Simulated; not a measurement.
**Nb3C2: one candidate structure**

Aim: relax Nb3C2 from this start, Mg3P2 type (Pn-3m, No. 224), and see where it ends.

Method: DFT PBE, scalar-relativistic, plane waves, PAW.

### 1 The starting structure

The structure is cubic, space group Pn-3m (No. 224). The conventional cell has a = 5.241 Å, b = 5.241 Å, c = 5.241 Å, α = 90.00°, β = 90.00°, γ = 90.00°. Nb (site symmetry -42m) has 4 C at 2.27 Å as nearest neighbours. C (site symmetry -3m) has 6 Nb at 2.27 Å as nearest neighbours.

Structure file:

```
CELL_PARAMETERS angstrom
5.24064 0.00000 0.00000
0.00000 5.24064 0.00000
0.00000 0.00000 5.24064
ATOMIC_POSITIONS crystal
Nb 0.00000 0.50000 0.50000
Nb 0.00000 0.50000 0.00000
Nb 0.50000 0.00000 0.50000
Nb 0.00000 0.00000 0.50000
Nb 0.50000 0.00000 0.00000
Nb 0.50000 0.50000 0.00000
C 0.25000 0.25000 0.25000
C 0.25000 0.75000 0.75000
C 0.75000 0.75000 0.25000
C 0.75000 0.25000 0.75000
```

This is candidate A: Mg3P2 type (Pn-3m, No. 224).

### 2 A first look at the start (candidate A)

input.yaml

```yaml
crystal:
  lattice:
    - [5.2406414548, 0.0, 0.0]
    - [0.0, 5.2406414548, 0.0]
    - [0.0, 0.0, 5.2406414548]
  atoms:
    - { symbol: Nb, position: [0.0, 0.5, 0.5] }
    - { symbol: Nb, position: [0.0, 0.5, 0.0] }
    - { symbol: Nb, position: [0.5, 0.0, 0.5] }
    - { symbol: Nb, position: [0.0, 0.0, 0.5] }
    - { symbol: Nb, position: [0.5, 0.0, 0.0] }
    - { symbol: Nb, position: [0.5, 0.5, 0.0] }
    - { symbol: C, position: [0.25, 0.25, 0.25] }
    - { symbol: C, position: [0.25, 0.75, 0.75] }
    - { symbol: C, position: [0.75, 0.75, 0.25] }
    - { symbol: C, position: [0.75, 0.25, 0.75] }
basis:
  ecutwfc: 420
kpoints:
  mp_grid: { grid: [4, 4, 4] }
hamiltonian:
  xc: pbe
scf:
  occupations: { method: gaussian, width: 0.1 }
  lower_state_search: "off"
output:
  forces: true
  stress: true
  eigenvalues: true
```

Launch:

```console
$ dft run input.yaml --threads 1 --pin off --max-ram 2560MiB --backend cpu --events-out ev --progress --plain --runs-dir out
```

Output (excerpt; [...] marks lines left out):

```text
Warning: RAYON_NUM_THREADS=1 ignored (pool sized by the plan → 1); use --threads N
[...]
Pseudopotentials: kind: paw
Pseudopotential: Nb, paw, valence charge 13, recommended cutoff 420 eV (normal), Nb.paw
Pseudopotential: C, paw, valence charge 4, recommended cutoff 420 eV (normal), C.paw
Functional definition: PBE
[...]
Crystal: 10 atoms, lattice volume = 143.931 Å³
Basis set: ecut = 420 eV, 2801 PW (Γ), exchange–correlation on 72×72×72 points (8 copies of the dense FFT grid, shifted against one another)
Bands: 57, of which v1, the nominal top of the filled ones, is band 47 counted from 1 (46 counted from 0)
Symmetry: 48 space group operations
Space group: Pn-3m (ITA 224), of the structure as read, at distance tolerance 5.2e-5 Å
k-points: 10 of 64
[...]
SCF iter   1: F=—  HF=-28314.516065 eV  |F-HF|=—  |Δ(HF+E_count)|=         —  Δρ=8.51e-3  dr2=6.71e-2  ethr=1.77e-3  ⟨swp⟩=5.8  Hψ=2174  notcnv=0
[...]
SCF iter   7: F=-28314.504821 eV  HF=-28314.504821 eV  |F-HF|=1.45e-8  |Δ(HF+E_count)|=   5.98e-7  Δρ=6.01e-6  dr2=6.40e-8  ethr=1.06e-10  ⟨swp⟩=10.3  Hψ=2500  notcnv=0
[...]
SCF converged after 7 iterations
Free energy (F): -28314.504821 eV
[...]
E sigma→0 (E₀):  -28314.498940 eV
Entropy (-TS):   -0.011762 eV (-1.176 meV/atom)
Fermi energy:    15.485290 eV
[...]
--- Forces (eV/Å), atoms counted from 1 ---
  atom   1  Nb     0.00000000     0.00000000    -0.00000000
  atom   2  Nb    -0.00000000    -0.00000000    -0.00000000
  atom   3  Nb    -0.00000000    -0.00000000     0.00000000
  atom   4  Nb    -0.00000000    -0.00000000     0.00000000
  atom   5  Nb     0.00000000    -0.00000000     0.00000000
  atom   6  Nb    -0.00000000     0.00000000     0.00000000
  atom   7  C      0.00000000    -0.00000000     0.00000000
  atom   8  C      0.00000000    -0.00000000    -0.00000000
[...]
--- Stress (GPa, compression-positive) ---
        6.275039      -0.000000       0.000000
        0.000000       6.275039       0.000000
        0.000000       0.000000       6.275039
  P = ⅓ Tr σ = 6.2750 GPa (62.750 kbar)
--- Band table (eV; the first three rows and the last of 10) ---
[...]
```

Run time: 5.6 s. Hardware: 1 thread of Arm Neoverse V1, shared host; peak memory 0.38 GiB.

The probe gives pressure 6.3 GPa, largest force 0.00 eV/Å, gap on this mesh none (metal). Stress or forces are large, so a loose relaxation on a coarse mesh comes first.

### 3 Coarse relaxation (candidate A)

input.yaml: that of step 2 with these lines changed.

```diff
@@ -29 +29,6 @@
   eigenvalues: true
+relax:
+  adjacent_minimum: "off"
+  f_tol: 0.04
+  max_steps: 70
+  cell: { stress_tol: 0.4 }
```

Launch:

```console
$ dft run input.yaml --threads 1 --pin off --max-ram 2560MiB --backend cpu --events-out ev --progress --plain --runs-dir out
```

Output:

```text
Warning: RAYON_NUM_THREADS=1 ignored (pool sized by the plan → 1); use --threads N
Engine: dft, aarch64-unknown-linux-gnu
[... 4 set-up lines as earlier in the session ...]
  parameter kappa = 0.804
  parameter beta = 0.06672455060314922
  exchange = pbe_x(kappa = kappa, mu = beta*pi^2/3)
  correlation = pbe_c(beta = beta)
Crystal: 10 atoms, lattice volume = 143.931 Å³
Basis set: ecut = 420 eV, 2801 PW (Γ), exchange–correlation on 72×72×72 points (8 copies of the dense FFT grid, shifted against one another)
Bands: 57, of which v1, the nominal top of the filled ones, is band 47 counted from 1 (46 counted from 0)
[... 2 set-up lines as earlier in the session ...]
k-points: 10 of 64
Non-local potential: Nb, projectors of the file, l = 0: 3, l = 1: 2, l = 2: 2, l = 3: 1
Non-local potential: C, projectors of the file, l = 0: 2, l = 1: 2, l = 2: 1
PAW form: soft (Blöchl's): semilocal exchange-correlation on the pseudo side does not see the compensation charge
PAW one-centre angular grid: Nb, 590 points (default); XC on 64 Gauss nodes
PAW one-centre angular grid: C, 110 points (default); XC on 64 Gauss nodes
Initial density: superposition of atomic densities (neutral atoms: chi_scale 0, normalization atom), corrected by the library's trained network
Initial wavefunctions: pseudopotential atomic-orbital guess
Functional: x = pbe(κ = 0.804, μ = 0.2195149727645171), c = pbe(β = 0.06672455060314922)
SCF iter   1: F=—  HF=-28314.516065 eV  |F-HF|=—  |Δ(HF+E_count)|=         —  Δρ=8.51e-3  dr2=6.71e-2  ethr=1.77e-3  ⟨swp⟩=5.8  Hψ=2174  notcnv=0
preconditioner: auto → Resta (q_TF=auto, 2.541 Å⁻¹)  ε∞=13.3  [insulator: Δε(μ)=0.112 eV  Ē_g=5.976 eV  σ=0.100 eV  W_gap=0.54  n_scr=32 (ndim 8)  ℏωp=21.0 eV  f_vac=0.000  D(μ)=2.22/eV (n_scr^D=6)  ε∞_Penn≈13.3]
SCF iter   2: F=—  HF=-28314.506740 eV  |F-HF|=—  |Δ(HF+E_count)|=   9.33e-3  Δρ=4.53e-3  dr2=2.08e-2  ethr=7.14e-5  ⟨swp⟩=2.1  Hψ=770  notcnv=0
preconditioner: auto → Kerker (q_TF=auto, 2.541 Å⁻¹)  [metal: Δε(μ)=0.103 eV  Ē_g=5.958 eV  σ=0.100 eV  W_gap=0.49  n_scr=32 (ndim 8)  ℏωp=21.0 eV  f_vac=0.000  D(μ)=2.31/eV (n_scr^D=18)]
SCF iter   3: F=—  HF=-28314.504739 eV  |F-HF|=—  |Δ(HF+E_count)|=   2.00e-3  Δρ=8.69e-4  dr2=1.55e-3  ethr=2.22e-5  ⟨swp⟩=2.9  Hψ=999  notcnv=0
SCF iter   4: F=—  HF=-28314.504609 eV  |F-HF|=—  |Δ(HF+E_count)|=   1.30e-4  Δρ=2.75e-4  dr2=2.46e-4  ethr=1.65e-6  ⟨swp⟩=1.7  Hψ=612  notcnv=0
SCF iter   5: F=—  HF=-28314.504592 eV  |F-HF|=—  |Δ(HF+E_count)|=   1.69e-5  Δρ=1.15e-4  dr2=2.84e-5  ethr=2.62e-7  ⟨swp⟩=2.0  Hψ=673  notcnv=0
SCF iter   6: F=—  HF=-28314.504820 eV  |F-HF|=—  |Δ(HF+E_count)|=   2.28e-4  Δρ=2.47e-5  dr2=8.88e-7  ethr=3.02e-8  ⟨swp⟩=2.0  Hψ=773  notcnv=0
SCF iter   7: F=-28314.504821 eV  HF=-28314.504821 eV  |F-HF|=1.45e-8  |Δ(HF+E_count)|=   5.98e-7  Δρ=6.01e-6  dr2=6.40e-8  ethr=1.06e-10  ⟨swp⟩=10.3  Hψ=2500  notcnv=0
SCF 1 converged in 7 iterations: F = -28314.504821 eV  dr2 = 6.40e-8
relax step   1: F+E_penalty+E_count = -28314.50482058 eV  Δ(F+E_penalty+E_count) = +0.000e0 eV  max|allowed force component| = 1.165e-17 eV/Å  Δτ_max = 0.0000 Å  P = +6.275 GPa  Ω = 143.931 Å³  (7 SCF iters, dr2 threshold 1.00e-7 eV, accepted)
Crystal: 10 atoms, lattice volume = 150.362 Å³
Basis set: ecut = 420 eV, 2945 PW (Γ), exchange–correlation on 72×72×72 points (8 copies of the dense FFT grid, shifted against one another)
Initial density: handed on by an earlier stage of this run
Initial wavefunctions: those handed on with the density
iter 1 solved again at ethr=1.45e-4 eV; its pass at ethr=3.10e-3 eV (dr2=1.36e-1 eV) is discarded
SCF iter   1: F=—  HF=-28314.592823 eV  |F-HF|=—  |Δ(HF+E_count)|=         —  Δρ=7.94e-3  dr2=1.41e-1  ethr=1.45e-4  ⟨swp⟩=1.0  Hψ=2473  notcnv=0
preconditioner: auto → Kerker (q_TF=auto, 2.523 Å⁻¹)  [metal: Δε(μ)=0.078 eV  Ē_g=5.700 eV  σ=0.100 eV  W_gap=0.38  n_scr=32 (ndim 8)  ℏωp=20.5 eV  f_vac=0.003  D(μ)=3.48/eV (n_scr^D=18)]
SCF iter   2: F=—  HF=-28314.565244 eV  |F-HF|=—  |Δ(HF+E_count)|=   2.76e-2  Δρ=2.96e-3  dr2=2.02e-2  ethr=1.45e-4  ⟨swp⟩=2.0  Hψ=772  notcnv=0
SCF iter   3: F=—  HF=-28314.560578 eV  |F-HF|=—  |Δ(HF+E_count)|=   4.67e-3  Δρ=8.13e-4  dr2=1.65e-3  ethr=2.15e-5  ⟨swp⟩=2.0  Hψ=788  notcnv=0
SCF iter   4: F=—  HF=-28314.560208 eV  |F-HF|=—  |Δ(HF+E_count)|=   3.71e-4  Δρ=2.04e-4  dr2=1.32e-4  ethr=1.76e-6  ⟨swp⟩=2.0  Hψ=804  notcnv=0
SCF iter   5: F=—  HF=-28314.560492 eV  |F-HF|=—  |Δ(HF+E_count)|=   2.84e-4  Δρ=6.37e-5  dr2=1.09e-5  ethr=1.40e-7  ⟨swp⟩=2.0  Hψ=796  notcnv=0
SCF iter   6: F=-28314.560497 eV  HF=-28314.560496 eV  |F-HF|=3.64e-7  |Δ(HF+E_count)|=   4.31e-6  Δρ=1.72e-5  dr2=5.98e-7  ethr=1.06e-9  ⟨swp⟩=4.5  Hψ=2510  notcnv=0
SCF 2 converged in 6 iterations: F = -28314.560497 eV  dr2 = 5.98e-7
relax step   2: F+E_penalty+E_count = -28314.56049656 eV  Δ(F+E_penalty+E_count) = -5.568e-2 eV  max|allowed force component| = 1.007e-17 eV/Å  Δτ_max = 0.0000 Å  P = -2.876 GPa  Ω = 150.362 Å³  energy of the carried Pulay correction = -5.879e-3 eV  (6 SCF iters, dr2 threshold 1.00e-6 eV, accepted)
Crystal: 10 atoms, lattice volume = 148.280 Å³
iter 1 solved again at ethr=1.38e-5 eV; its pass at ethr=3.10e-3 eV (dr2=1.30e-2 eV) is discarded
SCF iter   1: F=—  HF=-28314.584922 eV  |F-HF|=—  |Δ(HF+E_count)|=         —  Δρ=2.46e-3  dr2=1.32e-2  ethr=1.38e-5  ⟨swp⟩=1.0  Hψ=2476  notcnv=0
preconditioner: auto → Kerker (q_TF=auto, 2.529 Å⁻¹)  [metal: Δε(μ)=0.074 eV  Ē_g=5.826 eV  σ=0.100 eV  W_gap=0.38  n_scr=32 (ndim 8)  ℏωp=20.7 eV  f_vac=0.001  D(μ)=2.66/eV (n_scr^D=18)]
SCF iter   2: F=—  HF=-28314.582316 eV  |F-HF|=—  |Δ(HF+E_count)|=   2.61e-3  Δρ=9.19e-4  dr2=1.89e-3  ethr=1.38e-5  ⟨swp⟩=2.0  Hψ=769  notcnv=0
SCF iter   3: F=—  HF=-28314.581878 eV  |F-HF|=—  |Δ(HF+E_count)|=   4.37e-4  Δρ=2.54e-4  dr2=1.54e-4  ethr=2.01e-6  ⟨swp⟩=2.0  Hψ=788  notcnv=0
SCF iter   4: F=—  HF=-28314.582106 eV  |F-HF|=—  |Δ(HF+E_count)|=   2.27e-4  Δρ=6.14e-5  dr2=1.11e-5  ethr=1.64e-7  ⟨swp⟩=2.0  Hψ=804  notcnv=0
SCF iter   5: F=—  HF=-28314.582105 eV  |F-HF|=—  |Δ(HF+E_count)|=   6.95e-8  Δρ=1.89e-5  dr2=1.02e-6  ethr=1.18e-8  ⟨swp⟩=2.0  Hψ=785  notcnv=0
SCF iter   6: F=-28314.582106 eV  HF=-28314.582106 eV  |F-HF|=4.01e-8  |Δ(HF+E_count)|=   3.00e-7  Δρ=5.97e-6  dr2=6.94e-8  ethr=1.06e-9  ⟨swp⟩=5.1  Hψ=1944  notcnv=0
SCF 3 converged in 6 iterations: F = -28314.582106 eV  dr2 = 6.94e-8
relax step   3: F+E_penalty+E_count = -28314.58210583 eV  Δ(F+E_penalty+E_count) = -2.161e-2 eV  max|allowed force component| = 1.463e-17 eV/Å  Δτ_max = 0.0000 Å  P = -0.129 GPa  Ω = 148.280 Å³  energy of the carried Pulay correction = -4.004e-3 eV  (6 SCF iters, dr2 threshold 1.00e-6 eV, accepted)
Initial wavefunctions: pseudopotential atomic-orbital guess (no wavefunctions were taken with the density)
iter 1 solved again at ethr=1.86e-8 eV; its pass at ethr=3.10e-3 eV (dr2=1.75e-5 eV) is discarded
SCF iter   1: F=—  HF=-28314.586208 eV  |F-HF|=—  |Δ(HF+E_count)|=         —  Δρ=1.09e-4  dr2=2.85e-6  ethr=1.86e-8  ⟨swp⟩=4.1  Hψ=4101  notcnv=0
preconditioner: auto → Kerker (q_TF=auto, 2.529 Å⁻¹)  [metal: Δε(μ)=0.070 eV  Ē_g=5.812 eV  σ=0.100 eV  W_gap=0.36  n_scr=32 (ndim 8)  ℏωp=20.7 eV  f_vac=0.001  D(μ)=2.79/eV (n_scr^D=18)]
SCF iter   2: F=—  HF=-28314.586493 eV  |F-HF|=—  |Δ(HF+E_count)|=   2.85e-4  Δρ=5.66e-5  dr2=5.90e-7  ethr=3.03e-9  ⟨swp⟩=2.0  Hψ=760  notcnv=0
SCF iter   3: F=—  HF=-28314.586499 eV  |F-HF|=—  |Δ(HF+E_count)|=   6.25e-6  Δρ=8.16e-6  dr2=2.78e-8  ethr=6.28e-10  ⟨swp⟩=2.0  Hψ=796  notcnv=0
iter 4 did not close the SCF: its close was put off for the readings that it lacked (scf_convergence_deferred on its scf_iter line)
SCF iter   4: F=-28314.586499 eV  HF=-28314.586499 eV  |F-HF|=1.82e-9  |Δ(HF+E_count)|=   8.35e-8  Δρ=1.13e-6  dr2=3.32e-9  ethr=2.96e-11  ⟨swp⟩=2.0  Hψ=799  notcnv=0
iter 5 did not close the SCF: its close was put off for the readings that it lacked (scf_convergence_deferred on its scf_iter line)
SCF iter   5: F=-28314.586499 eV  HF=-28314.586499 eV  |F-HF|=2.55e-11  |Δ(HF+E_count)|=   2.26e-9  Δρ=2.67e-7  dr2=1.64e-10  ethr=3.53e-12  ⟨swp⟩=2.0  Hψ=805  notcnv=0
SCF iter   6: F=-28314.586499 eV  HF=-28314.586499 eV  |F-HF|=1.82e-11  |Δ(HF+E_count)|=  6.55e-11  Δρ=5.78e-8  dr2=1.05e-11  ethr=1.00e-12  ⟨swp⟩=2.4  Hψ=1423  notcnv=0
SCF 4 converged in 6 iterations: F = -28314.586499 eV  dr2 = 1.05e-11
relax step   4: F+E_penalty+E_count = -28314.58649936 eV  Δ(F+E_penalty+E_count) = -4.394e-3 eV  max|allowed force component| = 1.480e-17 eV/Å  Δτ_max = 0.0000 Å  P = -0.093 GPa  Ω = 148.280 Å³  stress off target by 9.29e-2 GPa  SCF on the basis re-selected at this cell (its energy is not comparable with the rows above)  (6 SCF iters)
basis re-selected at this cell: Δ(F+E_penalty+E_count) = -4.394e-3 eV, ΔP = +0.036 GPa vs the last step (what re-selecting the basis moved, of the pressure what is left beyond the Pulay correction that the steps carried, after the strain that the cell walked since its last selection, with what the two solves' SCF thresholds leave and, on support functions, any second-order correction that the steps lacked; it is no measure of the basis error at this ecutwfc). This SCF's stress stands 9.29e-2 GPa from its target on what of the cell is left free (relax.cell.stress_tol is 4.00e-1 GPa) and its largest allowed force component is 1.48e-17 eV/Å (relax.f_tol is 4.00e-2 eV/Å): within both
SCF converged after 6 iterations
Free energy (F): -28314.586499 eV
Harris-Foulkes:  -28314.586499 eV  (|F-HF|=1.82e-11)
Internal energy: -28314.572542 eV  (E = F + TS)
E sigma→0 (E₀):  -28314.579521 eV
Entropy (-TS):   -0.013957 eV (-1.396 meV/atom)
Fermi energy:    14.940031 eV
--- Per-component energies (eV) ---
  E_band       = -580.100806
  E_kinetic    = 2719.810027
  E_local      = -5673.599760  (includes V_loc(G=0)·N_el)
  E_nonlocal   = 822.405299
  E_hartree    = 1867.511285
  E_xc         = -1244.928251
  E_vxc        = -1515.412092  (∫ρ·V_xc dr)
  E_paw        = -18834.641348  (= ΣΔE_a)
  E_vpaw       = -668.326744  (= ΣTr[D̂ρ^β])
  E_aug_tail   = 0.000076  (compensation charges beyond the density's cutoff)
  E_ewald      = -7971.129870
  E_smearing   = -0.013957  (= −TS)
  E_closure    = 0.000000  (closes the sum)
  Σ components = -28314.586499   (vs F -28314.586499, Δ=0.00e0)
--- Forces (eV/Å), atoms counted from 1 ---
  atom   1  Nb    -0.00000000     0.00000000    -0.00000000
  atom   2  Nb     0.00000000     0.00000000     0.00000000
  atom   3  Nb     0.00000000    -0.00000000    -0.00000000
  atom   4  Nb    -0.00000000    -0.00000000     0.00000000
  atom   5  Nb     0.00000000    -0.00000000    -0.00000000
  atom   6  Nb     0.00000000     0.00000000    -0.00000000
  atom   7  C     -0.00000000     0.00000000    -0.00000000
  atom   8  C     -0.00000000    -0.00000000     0.00000000
  atom   9  C      0.00000000    -0.00000000     0.00000000
  atom  10  C      0.00000000    -0.00000000     0.00000000
  max |Σ_I F_I| component: 5.20e-18 eV/Å
--- Stress (GPa, compression-positive) ---
       -0.092868      -0.000000       0.000000
       -0.000000      -0.092868      -0.000000
        0.000000      -0.000000      -0.092868
  P = ⅓ Tr σ = -0.0929 GPa (-0.929 kbar)
--- Band table (eV; the first three rows and the last of 10) ---
  k-point 0: bands = ["-40.3961", "-40.2637", "-40.2637", "-40.0190", "-40.0190", "-39.9060", "-17.2324", "-17.2324", "-17.2324", "-17.1571", "-17.1571", "-17.1571", "-16.3309", "-16.3309", "-16.3309", "-16.2677", "-16.2677", "-16.2677", "-15.4095", "-15.4095", "-15.4095", "-15.4042", "-15.4042", "-15.4042", "3.4771", "4.5989", "4.5989", "4.5989", "9.4553", "9.4553", "9.6476", "9.6476", "9.6476", "9.9998", "11.6977", "11.6977", "12.0391", "12.4405", "12.4405", "12.4405", "12.7121", "12.7121", "12.7121", "13.2394", "13.5461", "13.5461", "13.5461", "15.8213", "15.8213", "16.1672", "16.7570", "16.7570", "16.7570", "17.4643", "17.4643", "17.7213", "17.7213"]
  k-point 1: bands = ["-40.3722", "-40.2782", "-40.2287", "-40.0557", "-40.0078", "-39.9284", "-17.2182", "-17.2182", "-17.1602", "-17.1602", "-17.0043", "-16.9204", "-16.3455", "-16.3293", "-16.3293", "-16.2794", "-16.2794", "-16.2576", "-15.6875", "-15.6714", "-15.4113", "-15.4113", "-15.4068", "-15.4068", "3.6920", "4.4937", "4.6374", "4.6374", "9.2673", "9.4146", "9.9398", "9.9619", "9.9619", "10.2727", "11.4295", "11.6915", "11.6915", "12.1158", "12.2879", "12.5000", "12.6482", "12.9355", "13.2609", "13.2609", "13.4114", "13.4114", "14.1050", "15.6428", "16.0355", "16.5383", "16.5383", "16.7941", "16.9137", "17.1233", "17.2986", "17.6342", "17.6342"]
  k-point 2: bands = ["-40.3203", "-40.3203", "-40.1431", "-40.1431", "-39.9738", "-39.9738", "-17.1987", "-17.1987", "-17.1684", "-17.1684", "-16.5051", "-16.5051", "-16.3245", "-16.3245", "-16.3244", "-16.3244", "-16.2945", "-16.2945", "-16.1559", "-16.1559", "-15.4130", "-15.4130", "-15.4095", "-15.4095", "4.1471", "4.1471", "4.6765", "4.6765", "9.1397", "9.1397", "10.7588", "10.7588", "10.7646", "10.7646", "10.8165", "10.8165", "11.1525", "11.1525", "12.7464", "12.7464", "12.9423", "12.9423", "13.0958", "13.0958", "13.6726", "13.6726", "15.4839", "15.4839", "15.9490", "15.9490", "16.7579", "16.7579", "16.8893", "16.8893", "16.9095", "16.9095", "17.5875"]
  k-point 9: bands = ["-40.1481", "-40.1481", "-40.1481", "-40.1480", "-40.1480", "-40.1480", "-16.4468", "-16.3840", "-16.3840", "-16.3840", "-16.3808", "-16.3493", "-16.3493", "-16.3493", "-16.3184", "-16.3184", "-16.3184", "-16.2899", "-16.2899", "-16.2880", "-16.2880", "-16.2880", "-16.2607", "-16.2607", "4.4996", "4.5499", "4.5499", "4.5499", "10.5524", "10.5524", "10.5524", "10.8413", "10.8413", "10.8413", "10.9833", "10.9833", "11.0574", "12.0936", "12.0936", "12.0936", "14.3783", "14.3783", "14.3783", "14.7806", "14.8800", "14.8800", "14.9499", "14.9499", "14.9499", "15.6454", "15.6454", "15.6454", "15.7260", "15.7260", "15.7260", "15.9497", "15.9497"]
--- Relaxed structure (3 steps of the walk, 3 accepted, 1 SCFs on fresh bases) ---
  F+E_penalty+E_count = -28314.58649936 eV   max|allowed force component| = 1.480e-17 eV/Å   (the final SCF, on the basis selected at the relaxed cell)
  cell:  # Å, volume = 148.2799 Å³
    - [5.292904698290647, 8.586437668726426e-34, 6.419766481290786e-34]
    - [1.1154344261242738e-33, 5.292904698290647, 1.283953296258157e-34]
    - [3.851859888774472e-34, 1.283953296258157e-34, 5.292904698290647]
  atoms:
    - { symbol: Nb, position: [6.919315134782439e-36, 0.49999999999999994, 0.49999999999999994] }
    - { symbol: Nb, position: [-1.451812041419776e-35, 0.49999999999999994, -2.3123151306120625e-35] }
    - { symbol: Nb, position: [0.49999999999999994, -1.9774598751375094e-36, 0.49999999999999994] }
    - { symbol: Nb, position: [-2.2681572433519167e-36, 5.678767106641123e-36, 0.49999999999999994] }
    - { symbol: Nb, position: [0.49999999999999994, -3.5087052714932486e-36, 1.4392360904594695e-35] }
    - { symbol: Nb, position: [0.49999999999999994, 0.49999999999999994, 1.286111550823896e-35] }
    - { symbol: C, position: [0.24999999999999997, 0.24999999999999997, 0.24999999999999997] }
    - { symbol: C, position: [0.24999999999999997, 0.7499999999999999, 0.7499999999999999] }
    - { symbol: C, position: [0.7499999999999999, 0.7499999999999999, 0.24999999999999997] }
    - { symbol: C, position: [0.7499999999999999, 0.24999999999999997, 0.7499999999999999] }
```

It took 26 s on 1 thread of Arm Neoverse V1, shared host; peak memory 0.4 GiB.

Step by step:

| step | energy from step 1 (eV/cell) | largest force component (eV/Å) | pressure (GPa) | volume (Å³) |
| --- | --- | --- | --- | --- |
| 1 | 0.0000 | 0.0000 | 6.28 | 143.93 |
| 2 | -0.0557 | 0.0000 | -2.88 | 150.36 |
| 3 | -0.0773 | 0.0000 | -0.13 | 148.28 |
| 4 | -0.0817 | 0.0000 | -0.09 | 148.28 |

Step 1 is the start. Step 4 repeats the geometry before it on a plane-wave basis chosen anew for that cell, so its energy need not be comparable with the rows above.

|  | before | after | change |
| --- | --- | --- | --- |
| a (Å) | 5.241 | 5.293 | +1.0 % |
| b (Å) | 5.241 | 5.293 | +1.0 % |
| c (Å) | 5.241 | 5.293 | +1.0 % |
| volume (Å³/atom) | 14.39 | 14.83 | +3.0 % |
| shortest distance (Å) | 2.269 | 2.292 | +1.0 % |
| space group (0.01 Å) | Pn-3m | Pn-3m | same |

Forces and stress were held to the start's 48 operations: a distortion of lower symmetry was not tested.

[end of part 1 of 2]
